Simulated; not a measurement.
**SnH3F (SMILES [H][Sn]([H])([H])[F]) at r2SCAN0/STO-3G**

Aim: the electronic atomisation energy of SnH3F at r2SCAN0/STO-3G, from 4 runs. 

The calculation is run with an electronic-structure code.

50 further runs of the same task are left out: 7 that didn't finish, 43 set aside as unsound or not needed.

## 1. The molecule

SnH3F has 5 atoms, charge 0, and is taken as a singlet. As SMILES, `[H][Sn]([H])([H])[F]`. Geometry: a GFN2-xTB relaxation, a rough one for these elements and not checked as a minimum.

Bond lengths: Sn1–F2 1.924 Å, Sn1–H3 1.664 Å, Sn1–H4 1.662 Å, Sn1–H5 1.663 Å. Angles: F2–Sn1–H3 102.5°, F2–Sn1–H4 102.8°, F2–Sn1–H5 102.6°, H3–Sn1–H4 115.3°, H3–Sn1–H5 115.3°, H4–Sn1–H5 115.5°.

## 2. The energy at r2SCAN0/STO-3G

File run.yaml:

```yaml
crystal:
  periodic: [false, false, false]
  atoms:
    - {symbol: Sn, position_ang: [-0.002590, 0.002420, -0.166930]}
    - {symbol: F, position_ang: [0.011740, -0.019270, 1.757340]}
    - {symbol: H, position_ang: [1.619230, 0.010970, -0.538180]}
    - {symbol: H, position_ang: [-0.817750, 1.408460, -0.512480]}
    - {symbol: H, position_ang: [-0.810630, -1.402580, -0.539750]}
basis:
  gaussian: {orbitals: STO-3G}
hamiltonian: {xc: {name: r2SCAN0}}
accuracy: high
```

Launch:

```bash
$ dft run run.yaml --threads 1 --pin off --max-ram 2610MiB --events-out events.jsonl --progress --plain --runs-dir runs
```

The log of the run:

```text
Warning: RAYON_NUM_THREADS=1 ignored (pool sized by the plan → 1); use --threads N
Functional definition: r2SCAN0
  name "r2SCAN0"
  parameter a = 0.25
  parameter k0 = 0.174
  parameter k1 = 0.065
  parameter a1 = 4.9479
  exchange = (1 - a)*r2scan_x(k0 = k0, k1 = k1, a1 = a1) + a*exact_x
  correlation = r2scan_c
640 factors; integrals over basis functions are off by at most 4.9e-9 eV
mean field evaluation 1: about -165056.8894 eV, gradient 1.5e1 eV
mean field evaluation 2: about -165056.7300 eV, gradient 2.0e1 eV
mean field evaluation 4: about -165058.1898 eV, gradient 2.3e-1 eV
mean field evaluation 8: about -165058.1445 eV, gradient 1.7e-3 eV
mean field -165058.14451466 eV, -6065.7749304852 hartree, gradient 7.5e-8 eV, S^2 0.000000; 0 other end points of the search recorded, 0 dependent functions left out
reference -165058.14451495 eV, -6065.7749304958 hartree; 31, 31 occupied and 4, 4 virtual orbitals, 640 factors
Total energy: -165058.14451495 eV, -6065.7749304958 hartree
```

It took 7.2 s on 1 thread of Arm Neoverse N1, shared host; peak memory 0.15 GiB.

## 3. The F atom at the same level

File job.yaml:

```yaml
crystal:
  periodic: [false, false, false]
  atoms:
    - symbol: F
      position_ang: [0.000000, 0.000000, 0.000000]
basis:
  gaussian:
    orbitals: STO-3G
magnetization:
  spin_polarized: true
  initial_magnetization: 1
hamiltonian:
  xc: {name: r2SCAN0}
accuracy: high
```

Run the same way, it converges to -98.26148 Eh (log not shown).

## 4. The H atom at the same level

File job.yaml:

```yaml
crystal:
  periodic: [false, false, false]
  atoms:
    - symbol: H
      position_ang: [0.000000, 0.000000, 0.000000]
basis:
  gaussian:
    orbitals: STO-3G
hamiltonian:
  xc: {name: r2SCAN0}
accuracy: high
magnetization:
  spin_polarized: true
  initial_magnetization: 1
```

Run the same way, it converges to -0.46649 Eh (log not shown).

## 5. The Sn atom, same level

File molecule.yaml:

```yaml
crystal:
  periodic: [false, false, false]
  atoms:
    - symbol: Sn
      position_ang: [0.000000, 0.000000, 0.000000]
basis:
  gaussian:
    orbitals: STO-3G
magnetization:
  spin_polarized: true
  initial_magnetization: 2
accuracy: high
hamiltonian:
  xc: {name: r2SCAN0}
```

Run the same way, it converges to -5965.48230 Eh (log not shown).

## 6. Outcome

At r2SCAN0/STO-3G:

| quantity | value |
| --- | --- |
| molecule: total energy | -6065.77493 Eh |
| F atom: total energy | -98.26148 Eh |
| F atom: ⟨S²⟩ | 0.750 |
| H atom: total energy | -0.46649 Eh |
| H atom: ⟨S²⟩ | 0.750 |
| Sn atom: total energy | -5965.48230 Eh |
| Sn atom: ⟨S²⟩ | 2.000 |
| electronic atomisation energy | 17.189 eV |

Taking the molecule apart into free atoms costs 17.19 eV (396 kcal/mol), before zero-point energy and without spin-orbit coupling. In a minimal basis such a difference can be off by several eV, whatever the method. Relativity is left out (molecule) although the molecule holds a heavy atom. Relativity is left out (Sn atom) although the molecule holds a heavy atom.
